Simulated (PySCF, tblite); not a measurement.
# C₃H₄AuFN₂: geometry, vibrations, single-point energies

Wanted: geometry, vibrations, single-point energies for C₃H₄AuFN₂ (`[F][Au]<-[n]1ccc[nH]1`).

Programs: tblite 0.8.0 and PySCF 2.14.0, with routines of our own; each step states its level. All values are computed. Atoms count from 0.

5 further runs of the same task are left out: 5 for a known fault of the program.

## 1. The system as given

11 atoms, charge 0, multiplicity 1; geometry from: start built from the parent or by distance geometry.

## 2. Optimising the geometry with GFN2-xTB

The job: settings as JSON, then the geometry in Å.

```
{"job": {"kind": "relax", "xc": "GFN2-xTB", "basis": "xTB"}, "charge": 0, "multiplicity": 1}
Au    -0.055100     0.062300    -2.580800
N     -0.061600     0.068500    -0.623200
C     -0.757800     0.758000     0.257100
C     -0.441200     0.443400     1.546100
C      0.537300    -0.534300     1.461200
N      0.731600    -0.725600     0.126600
H     -1.495100     1.480300    -0.110700
H     -0.843600     0.841400     2.470000
H      1.097200    -1.078000     2.193200
H      1.379700    -1.358500    -0.305700
F     -0.080600     0.047800    -4.485900
```

On the command line:

```console
OMP_NUM_THREADS=1 python redox_run.py task.json out
```

One launch serves the whole session: the jobs run in the order shown.

Standard output:

```text
step      E/eV     max force
  0    -623.47093    2.466
  1    -623.51922    1.438
  2    -623.54059    0.202
  3    -623.54217    0.095
  4    -623.54295    0.062
  5    -623.54319    0.050
  6    -623.54343    0.040
  7    -623.54362    0.043
  8    -623.54374    0.035
  9    -623.54379    0.018
 10    -623.54381    0.016
 11    -623.54382    0.008
```

Along the way:

```csv
step,energy from step 0 (eV),largest force (eV/Å)
0,0.0000,2.4657
1,-0.0483,1.4379
2,-0.0697,0.2019
3,-0.0712,0.0948
4,-0.0720,0.0624
5,-0.0723,0.0503
6,-0.0725,0.0397
7,-0.0727,0.0429
8,-0.0728,0.0353
9,-0.0729,0.0182
10,-0.0729,0.0161
11,-0.0729,0.0083
```

Close pairs (by a distance rule), those that changed most:

```csv
bond,before (Å),after (Å),change (Å)
C2–C3,1.364,1.397,+0.032
C2–H6,1.096,1.071,-0.025
Au0–N1,1.958,1.976,+0.019
C4–N5,1.362,1.344,-0.018
C3–H7,1.083,1.069,-0.014
N1–N5,1.350,1.336,-0.014
C3–C4,1.386,1.376,-0.010
N1–C2,1.317,1.324,+0.007
```

The end geometry stands in the next job.

## 3. Harmonic vibrations with GFN2-xTB

The job: settings as JSON, then the geometry in Å.

```
{"job": {"kind": "ir", "xc": "GFN2-xTB", "basis": "xTB"}, "charge": 0, "multiplicity": 1}
Au    -0.071684     0.064705    -2.581222
N     -0.051740     0.057734    -0.605020
C     -0.771538     0.769001     0.248358
C     -0.434137     0.434357     1.561549
C      0.540288    -0.529817     1.445790
N      0.740415    -0.726492     0.131441
H     -1.490031     1.480265    -0.104019
H     -0.846780     0.843244     2.459454
H      1.085815    -1.071290     2.191013
H      1.382618    -1.362934    -0.314352
F     -0.072387     0.046557    -4.484919
```

Standard output:

```text
mode    cm-1     km/mol
  1      60.9      5.42
  2      91.6      8.43
  3     178.0      5.99
  4     196.7      6.57
  5     209.1      4.90
  6     488.0     67.59
  7     554.9     25.52
  8     606.5      4.75
  9     646.2     50.21
 10     795.5     22.65
 11     835.8      8.36
 12     852.8      0.00
 13     867.7      2.02
 14     894.7      0.14
 15    1044.9     15.47
 16    1061.9      8.52
 17    1118.0     15.19
 18    1175.2      4.01
 19    1203.0     29.57
 20    1365.7      4.45
 21    1386.6     27.67
 22    1435.3      0.03
 23    1516.9      5.19
 24    3184.3      0.29
 25    3190.2      1.79
 26    3206.1      1.76
 27    3454.4     39.06
ZPE 189.133  H(298)-E 210.755  G(298)-E 101.047 kJ/mol  S 367.96 J/(mol K)
```

The strongest bands and the atoms that carry them (share of the mass-weighted mode):

```csv
cm⁻¹,km/mol,atoms
488,67.6,"F10 86 %, Au0 12 %"
555,25.5,"N5 44 %, C4 17 %, H9 16 %, N1 10 %"
646,50.2,"H9 54 %, N1 27 %, C2 13 %"
796,22.6,"H8 63 %, C4 16 %, H6 13 %"
1045,15.5,"H8 36 %, H6 33 %"
1203,29.6,"H9 21 %, N5 16 %, C4 14 %, H8 12 %"
1387,27.7,"C2 26 %, C3 23 %, N1 16 %, C4 15 %"
3454,39.1,H9 93 %
```

## 4. Optimising the geometry at PBE-D3(BJ)/def2-SVP

The job, as its differences from that of step 3:

```diff
@@ -1,2 +1,2 @@
-{"job": {"kind": "ir", "xc": "GFN2-xTB", "basis": "xTB"}, "charge": 0, "multiplicity": 1}
+{"job": {"xc": "PBE", "basis": "def2-SVP", "d3": "d3bj", "grid": 1, "kind": "geom"}, "charge": 0, "multiplicity": 1}
 Au    -0.071684     0.064705    -2.581222
```

Standard output:

```text
step   0  E = -461.26433838  max force = 0.018302
step   1  E = -461.26743686  max force = 0.011907
step   2  E = -461.26805897  max force = 0.005337
step   3  E = -461.26812985  max force = 0.000363
step   4  E = -461.26813123  max force = 0.000122
optimisation converged
```

Run time: 48 s. Hardware: 1 thread of Arm Neoverse V2, shared host.

Relaxation path:

```csv
step,energy from step 0 (eV),largest force component (eV/Å)
0,0.0000,0.9411
1,-0.0843,0.6123
2,-0.1012,0.2744
3,-0.1032,0.0187
4,-0.1032,0.0063
```

Distances of close pairs at the start and the end, largest changes first:

```csv
bond,before (Å),after (Å),change (Å)
Au0–F10,1.904,1.932,+0.028
Au0–N1,1.976,2.003,+0.026
N1–C2,1.324,1.349,+0.025
C3–H7,1.069,1.094,+0.024
C4–H8,1.071,1.095,+0.024
C2–H6,1.071,1.095,+0.024
C3–C4,1.376,1.394,+0.018
N1–N5,1.336,1.351,+0.015
```

The end geometry stands in the next job.

```csv
at the end point,value
point group (found at 0.08 Å tolerance),Cs
"rotational constants (GHz, main isotopes)","9.319, 0.729, 0.676"
dipole moment (D),8.54
```

## 5. Single point (C₃H₄AuFN₂): PBE0-D3(BJ)/ma-def2-SVP

Geometry: PBE-D3(BJ)/def2-SVP.

The job: settings as JSON, then the geometry in Å.

```
{"job": {"kind": "sp", "xc": "PBE0", "basis": "ma-def2-SVP", "d3": "d3bj", "grid": 2}, "charge": 0, "multiplicity": 1}
Au    -0.042333     0.043029    -2.612724
N     -0.060589     0.061501    -0.610357
C     -0.791945     0.786143     0.260714
C     -0.446314     0.443849     1.585785
C      0.540366    -0.533685     1.467578
N      0.738502    -0.730138     0.138024
H     -1.522071     1.509355    -0.116638
H     -0.862026     0.855771     2.509824
H      1.107682    -1.095608     2.216455
H      1.381661    -1.367407    -0.334776
F     -0.031742     0.032096    -4.544695
```

Standard output:

```text
coarse grid: 49904 points
cycle   1  E = -458.3323861384  dE = -8.012e+00  |g| = 2.544e+00  |ddm| = 1.283e+01
cycle   2  E = -384.7607058679  dE =  7.357e+01  |g| = 1.039e+01  |ddm| = 1.507e+02
cycle   3  E = -460.2288129302  dE = -7.547e+01  |g| = 2.152e+00  |ddm| = 1.492e+02
cycle   4  E = -460.7708917384  dE = -5.421e-01  |g| = 1.487e+00  |ddm| = 5.391e+00
cycle   5  E = -461.1917048080  dE = -4.208e-01  |g| = 4.146e-01  |ddm| = 2.650e+00
cycle   6  E = -461.2085772401  dE = -1.687e-02  |g| = 3.551e-01  |ddm| = 1.292e+00
cycle   7  E = -461.2360211962  dE = -2.744e-02  |g| = 6.717e-02  |ddm| = 7.501e-01
cycle   8  E = -461.2367583767  dE = -7.372e-04  |g| = 3.020e-02  |ddm| = 1.418e-01
cycle   9  E = -461.2369454710  dE = -1.871e-04  |g| = 5.979e-03  |ddm| = 3.735e-02
cycle  10  E = -461.2369534742  dE = -8.003e-06  |g| = 1.681e-03  |ddm| = 1.464e-02
final grid: 104296 points
cycle  11  E = -461.2369213770  dE =  3.197e-07  |g| = 2.136e-03  |ddm| = 1.488e-02
cycle  12  E = -461.2369202661  dE =  1.111e-06  |g| = 3.035e-03  |ddm| = 1.393e-02
cycle  13  E = -461.2369224416  dE = -2.175e-06  |g| = 2.856e-04  |ddm| = 7.832e-03
cycle  14  E = -461.2369224590  dE = -1.738e-08  |g| = 6.265e-05  |ddm| = 5.142e-04
cycle  15  E = -461.2369224598  dE = -8.533e-10  |g| = 1.327e-05  |ddm| = 1.077e-04
converged SCF energy = -461.2369224598
```

Wall time 8.5 s (1 thread of Arm Neoverse V2, shared host).

## 6. Single point (C3H4AuFN2+ (doublet)): PBE0-D3(BJ)/ma-def2-SVP

Geometry: PBE-D3(BJ)/def2-SVP, that of another charge or spin state.

The job, as its differences from that of step 5:

```diff
@@ -1,2 +1,2 @@
-{"job": {"kind": "sp", "xc": "PBE0", "basis": "ma-def2-SVP", "d3": "d3bj", "grid": 2}, "charge": 0, "multiplicity": 1}
+{"job": {"kind": "sp", "xc": "PBE0", "basis": "ma-def2-SVP", "d3": "d3bj", "grid": 2}, "charge": 1, "multiplicity": 2}
 Au    -0.042333     0.043029    -2.612724
```

Standard output:

```text
final grid: 104296 points
cycle   1  E = -460.8976033192  dE =  6.295e-09  |g| = 1.678e-04  |ddm| = 3.596e-04
cycle   2  E = -460.8976032184  dE =  1.008e-07  |g| = 5.363e-04  |ddm| = 8.315e-04
cycle   3  E = -460.8976033317  dE = -1.133e-07  |g| = 3.925e-05  |ddm| = 6.562e-04
cycle   4  E = -460.8976033326  dE = -9.177e-10  |g| = 1.552e-05  |ddm| = 7.411e-05
converged SCF energy = -460.8976033326
```

Wall time 3.7 min (1 thread of Arm Neoverse V2, shared host); peak memory 0.8 GiB.

## 7. Relaxing the molecule with GFN2-xTB

This step treats C₃H₄AuFN₂+ (doublet).

The job: settings as JSON, then the geometry in Å.

```
{"job": {"kind": "relax", "xc": "GFN2-xTB", "basis": "xTB"}, "charge": 1, "multiplicity": 2}
Au    -0.026100     0.036900    -2.618000
N     -0.071300     0.070200    -0.633400
C     -0.774500     0.778500     0.263900
C     -0.448800     0.458500     1.565200
C      0.537100    -0.537500     1.478900
N      0.727500    -0.731900     0.129200
H     -1.521600     1.515200    -0.127600
H     -0.850600     0.864800     2.514800
H      1.116700    -1.102400     2.215200
H      1.372300    -1.370100    -0.329500
F     -0.038700     0.028100    -4.551600
```

Standard output:

```text
step      E/eV     max force
  0    -609.72145    2.211
  1    -609.83862    1.139
  2    -609.87077    0.536
  3    -609.89015    0.339
  4    -609.89973    0.323
  5    -609.91078    0.268
  6    -609.91744    0.190
  7    -609.92107    0.158
  8    -609.92239    0.098
  9    -609.92302    0.076
 10    -609.92351    0.074
 11    -609.92395    0.082
 12    -609.92436    0.080
 13    -609.92474    0.061
 14    -609.92501    0.052
 15    -609.92520    0.050
 16    -609.92534    0.043
 17    -609.92550    0.046
 18    -609.92574    0.061
 19    -609.92613    0.076
 20    -609.92667    0.076
 21    -609.92722    0.065
 22    -609.92761    0.059
 23    -609.92782    0.041
 24    -609.92791    0.033
 25    -609.92795    0.015
 26    -609.92796    0.009
```

The steps of the relaxation:

```csv
step,energy from step 0 (eV),largest force (eV/Å)
0,0.0000,2.2110
1,-0.1172,1.1388
2,-0.1493,0.5361
3,-0.1687,0.3390
4,-0.1783,0.3228
5,-0.1893,0.2680
6,-0.1960,0.1903
7,-0.1996,0.1581
8,-0.2009,0.0984
9,-0.2016,0.0762
10,-0.2021,0.0736
11,-0.2025,0.0819
12,-0.2029,0.0798
13,-0.2033,0.0609
14,-0.2036,0.0520
15,-0.2038,0.0496
16,-0.2039,0.0433
17,-0.2041,0.0458
18,-0.2043,0.0606
19,-0.2047,0.0761
20,-0.2052,0.0757
21,-0.2058,0.0654
22,-0.2062,0.0591
23,-0.2064,0.0410
24,-0.2065,0.0334
25,-0.2065,0.0153
26,-0.2065,0.0091
```

Close pairs (by a distance rule), those that changed most:

```csv
bond,before (Å),after (Å),change (Å)
Au0–F10,1.934,1.876,-0.058
C4–N5,1.377,1.328,-0.049
C2–H6,1.120,1.073,-0.047
C3–H7,1.108,1.071,-0.037
Au0–N1,1.985,1.951,-0.034
C4–H8,1.094,1.074,-0.020
N1–N5,1.365,1.353,-0.012
C2–C3,1.379,1.387,+0.008
```

The next job starts from the end point, and lists it.

## 8. Infrared spectrum with GFN2-xTB

The job: settings as JSON, then the geometry in Å.

```
{"job": {"kind": "ir", "xc": "GFN2-xTB", "basis": "xTB"}, "charge": 1, "multiplicity": 2}
Au    -0.071913     0.062411    -2.573228
N     -0.033525     0.032747    -0.622824
C     -0.766179     0.768890     0.218554
C     -0.445965     0.452477     1.530600
C      0.541101    -0.533782     1.435657
N      0.756911    -0.753570     0.143618
H     -1.478628     1.483492    -0.145602
H     -0.862536     0.869819     2.425151
H      1.067884    -1.057860     2.211374
H      1.411218    -1.407709    -0.267310
F     -0.096329     0.093331    -4.448728
```

Standard output:

```text
mode    cm-1     km/mol
  1      63.9      0.98
  2     104.8      1.54
  3     147.6      2.65
  4     221.1      2.00
  5     229.0      0.35
  6     455.6      2.23
  7     549.2      7.05
  8     590.5      0.18
  9     648.2     94.22
 10     800.9     47.70
 11     841.4      1.41
 12     843.1     10.72
 13     860.2      1.22
 14     896.0      1.68
 15    1031.6     25.27
 16    1050.0      8.71
 17    1104.4     19.83
 18    1143.3     85.07
 19    1199.0     46.19
 20    1284.1     44.66
 21    1364.9     82.13
 22    1405.7    218.84
 23    1429.8      3.73
 24    3151.1     47.27
 25    3165.9     13.94
 26    3188.7     57.08
 27    3395.4    101.01
ZPE 186.409  H(298)-E 208.044  G(298)-E 96.666 kJ/mol  S 373.56 J/(mol K)
```

Which atoms move in the most intense modes:

```csv
cm⁻¹,km/mol,atoms
648,94.2,H9 87 %
801,47.7,"H7 37 %, H8 33 %, H6 15 %"
1143,85.1,"N1 35 %, H6 25 %, H9 14 %, N5 13 %"
1365,82.1,"C2 25 %, N5 24 %, C3 22 %, C4 16 %"
1406,218.8,"C4 33 %, C2 23 %, C3 21 %"
3151,47.3,H8 90 %
3189,57.1,H7 83 %
3395,101.0,H9 93 %
```

## 9. Relaxing the molecule at PBE-D3(BJ)/def2-SVP

This step treats C3H4AuFN2+ (doublet).

The job, as its differences from that of step 8:

```diff
@@ -1,2 +1,2 @@
-{"job": {"kind": "ir", "xc": "GFN2-xTB", "basis": "xTB"}, "charge": 1, "multiplicity": 2}
+{"job": {"xc": "PBE", "basis": "def2-SVP", "d3": "d3bj", "grid": 1, "kind": "geom"}, "charge": 1, "multiplicity": 2}
 Au    -0.071913     0.062411    -2.573228
```

Standard output:

```text
step   0  E = -460.94908661  max force = 0.018251
step   1  E = -460.95229012  max force = 0.012595
step   2  E = -460.95274746  max force = 0.004626
step   3  E = -460.95283839  max force = 0.000370
step   4  E = -460.95283914  max force = 0.000124
optimisation converged
```

Wall time 2 min (1 thread of Arm Neoverse V2, shared host).

Step by step:

```csv
step,energy from step 0 (eV),largest force component (eV/Å)
0,0.0000,0.9385
1,-0.0872,0.6477
2,-0.0996,0.2379
3,-0.1021,0.0190
4,-0.1021,0.0064
```

Distances of close pairs at the start and the end, largest changes first:

```csv
bond,before (Å),after (Å),change (Å)
N1–C2,1.337,1.370,+0.033
Au0–F10,1.876,1.904,+0.028
C3–H7,1.071,1.096,+0.024
C2–H6,1.073,1.097,+0.024
C4–H8,1.074,1.098,+0.024
C3–C4,1.399,1.419,+0.020
C4–N5,1.328,1.343,+0.015
N5–H9,1.012,1.026,+0.014
```

The end geometry stands in the next job.

```csv
at the end point,value
point group (found at 0.08 Å tolerance),Cs
"rotational constants (GHz, main isotopes)","9.052, 0.747, 0.690"
⟨S²⟩,0.752
```

## 10. Single point (C3H4AuFN2): PBE0-D3(BJ)/ma-def2-SVP

Geometry: PBE-D3(BJ)/def2-SVP, that of another charge or spin state.

The job: settings as JSON, then the geometry in Å.

```
{"job": {"kind": "sp", "xc": "PBE0", "basis": "ma-def2-SVP", "d3": "d3bj", "grid": 2}, "charge": 0, "multiplicity": 1}
Au    -0.037024     0.034873    -2.591233
N     -0.038809     0.039199    -0.626878
C     -0.793497     0.795786     0.230002
C     -0.469441     0.474256     1.544770
C      0.531333    -0.526970     1.452945
N      0.755946    -0.754254     0.148254
H     -1.516376     1.518030    -0.168526
H     -0.890780     0.897650     2.463357
H      1.078620    -1.072768     2.233056
H      1.412911    -1.412341    -0.286104
F     -0.048395     0.044193    -4.495147
```

Standard output:

```text
coarse grid: 49904 points
cycle   1  E = -458.2545214926  dE = -7.941e+00  |g| = 2.576e+00  |ddm| = 1.297e+01
cycle   2  E = -384.1384342380  dE =  7.412e+01  |g| = 1.055e+01  |ddm| = 1.568e+02
cycle   3  E = -459.9623518383  dE = -7.582e+01  |g| = 2.402e+00  |ddm| = 1.547e+02
cycle   4  E = -460.9023654743  dE = -9.400e-01  |g| = 1.257e+00  |ddm| = 6.420e+00
cycle   5  E = -461.1852642247  dE = -2.829e-01  |g| = 4.456e-01  |ddm| = 2.327e+00
cycle   6  E = -461.2182745898  dE = -3.301e-02  |g| = 2.535e-01  |ddm| = 1.251e+00
cycle   7  E = -461.2320357987  dE = -1.376e-02  |g| = 7.546e-02  |ddm| = 5.623e-01
cycle   8  E = -461.2329982985  dE = -9.625e-04  |g| = 3.109e-02  |ddm| = 1.635e-01
cycle   9  E = -461.2331896609  dE = -1.914e-04  |g| = 6.627e-03  |ddm| = 4.042e-02
cycle  10  E = -461.2331994972  dE = -9.836e-06  |g| = 1.899e-03  |ddm| = 1.623e-02
final grid: 104296 points
cycle  11  E = -461.2331428901  dE =  7.991e-07  |g| = 2.688e-03  |ddm| = 1.823e-02
cycle  12  E = -461.2331398479  dE =  3.042e-06  |g| = 4.401e-03  |ddm| = 1.893e-02
cycle  13  E = -461.2331446308  dE = -4.783e-06  |g| = 5.527e-04  |ddm| = 1.080e-02
cycle  14  E = -461.2331446939  dE = -6.306e-08  |g| = 1.001e-04  |ddm| = 1.031e-03
cycle  15  E = -461.2331446959  dE = -2.065e-09  |g| = 1.896e-05  |ddm| = 1.473e-04
converged SCF energy = -461.2331446959
```

Run time: 8.3 s. Hardware: 1 thread of Arm Neoverse V2, shared host.

## 11. Single point (C3H4AuFN2+ (doublet)): PBE0-D3(BJ)/ma-def2-SVP

Geometry: PBE-D3(BJ)/def2-SVP.

The job, as its differences from that of step 10:

```diff
@@ -1,2 +1,2 @@
-{"job": {"kind": "sp", "xc": "PBE0", "basis": "ma-def2-SVP", "d3": "d3bj", "grid": 2}, "charge": 0, "multiplicity": 1}
+{"job": {"kind": "sp", "xc": "PBE0", "basis": "ma-def2-SVP", "d3": "d3bj", "grid": 2}, "charge": 1, "multiplicity": 2}
 Au    -0.037024     0.034873    -2.591233
```

Standard output:

```text
final grid: 104296 points
cycle   1  E = -460.8999519720  dE = -1.216e-10  |g| = 3.754e-05  |ddm| = 7.931e-05
converged SCF energy = -460.8999519720
```

Run time: 3.6 min. Hardware: 1 thread of Arm Neoverse V2, shared host; peak memory 0.82 GiB.

## 12. Summary of results

```
                                 quantity                 value
strongest single infrared mode (GFN2-xTB)   488 cm⁻¹, 68 km/mol
             zero-point energy (GFN2-xTB)         45.2 kcal/mol
                              point group                    Cs
     rotational constants (main isotopes)  9.32, 0.73, 0.68 GHz
```

What this shows: No mode is imaginary among the 27: a minimum at this level. The strongest single mode, at 488 cm⁻¹, moves mainly F10. Unscaled tight-binding wavenumbers are off by several per cent, some by more. Its intensities can rank the bands wrongly. The optimisation took 4 steps and gained 0.103 eV; among the close pairs (by a distance rule), Au0–F10 changed most, from 1.904 to 1.932 Å (PBE/def2-SVP). Steps that list no spin-orbit terms leave them out, which matters at and beside the heavy atoms.
